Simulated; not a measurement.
# Sn3O: the cost of one run

Method: DFT PBE, scalar-relativistic, plane waves, PAW.

5 further runs of the same task are left out: 5 set aside as unsound or not needed.

## (1) Starting point

It takes space group R-3c (No. 167, trigonal). The conventional cell has a = 5.795 Å, b = 5.795 Å, c = 18.869 Å, α = 90.00°, β = 90.00°, γ = 120.00°. Around Sn (site symmetry 2) lie 2 O at 2.49 Å. Around O (site symmetry -3) lie 6 Sn at 2.49 Å.

As a file:

```cif
data_structure
_symmetry_space_group_name_H-M 'R-3c:H'
_symmetry_Int_Tables_number 167
_cell_length_a 5.7952
_cell_length_b 5.7952
_cell_length_c 18.8685
_cell_angle_alpha 90.000
_cell_angle_beta 90.000
_cell_angle_gamma 120.000
_cell_volume 548.78
loop_
_atom_site_label
_atom_site_type_symbol
_atom_site_symmetry_multiplicity
_atom_site_Wyckoff_symbol
_atom_site_fract_x
_atom_site_fract_y
_atom_site_fract_z
_atom_site_occupancy
Sn1 Sn 18 e 0.33146 0.00000 0.25000 1
O1 O 6 b 0.66667 0.33333 0.33333 1
```

This is a trial structure built by rule; it need not be a known or stable form of this composition.

It is the result of an earlier relaxation at this level (volume 22.87 Å³/atom; gap on the mesh: none (metal)).

The cell was built by a swap of Zr by Sn in Zr3O; it need not be the stable form of this composition.

## (2) Relaxing at 5 GPa

What is minimised here is the enthalpy; the energy can go up as the cell is squeezed.

Contents of input.yaml:

```yaml
crystal:
  lattice:
    - [2.8975769433, 1.6729168282, 6.2895090351]
    - [-2.8975769433, 1.6729168282, 6.2895090351]
    - [0.0, -3.3458336564, 6.2895090351]
  atoms:
    - { symbol: Sn, position: [0.0814622179, 0.4185377821, 0.75] }
    - { symbol: Sn, position: [0.75, 0.0814622179, 0.4185377821] }
    - { symbol: Sn, position: [0.4185377821, 0.75, 0.0814622179] }
    - { symbol: Sn, position: [0.9185377821, 0.5814622179, 0.25] }
    - { symbol: Sn, position: [0.25, 0.9185377821, 0.5814622179] }
    - { symbol: Sn, position: [0.5814622179, 0.25, 0.9185377821] }
    - { symbol: O, position: [0.5, 0.5, 0.5] }
    - { symbol: O, position: [0.0, 0.0, 0.0] }
basis:
  ecutwfc: 420
kpoints:
  mp_grid: { grid: [6, 6, 6] }
hamiltonian:
  xc: pbe
scf:
  occupations: { method: fermi_dirac, width: 0.15 }
output:
  forces: true
  stress: true
  eigenvalues: true
  write_density: true
  write_potential: true
  elf: true
  volumetric_format: npy
relax:
  adjacent_minimum: "off"
  f_tol: 0.001
  max_steps: 60
  cell: { stress_tol: 0.02, p_target: 5.0 }
```

The run is started by

```bash
> dft run input.yaml --threads 2 --pin off --max-ram 7168MiB --backend cpu --events-out ev --progress --plain --runs-dir out
```

Q: Estimate wall time and peak memory on 2 threads of Intel Xeon Platinum 8488C (Sapphire Rapids), shared host.

About 71 s, with a peak of 0.74 GiB.
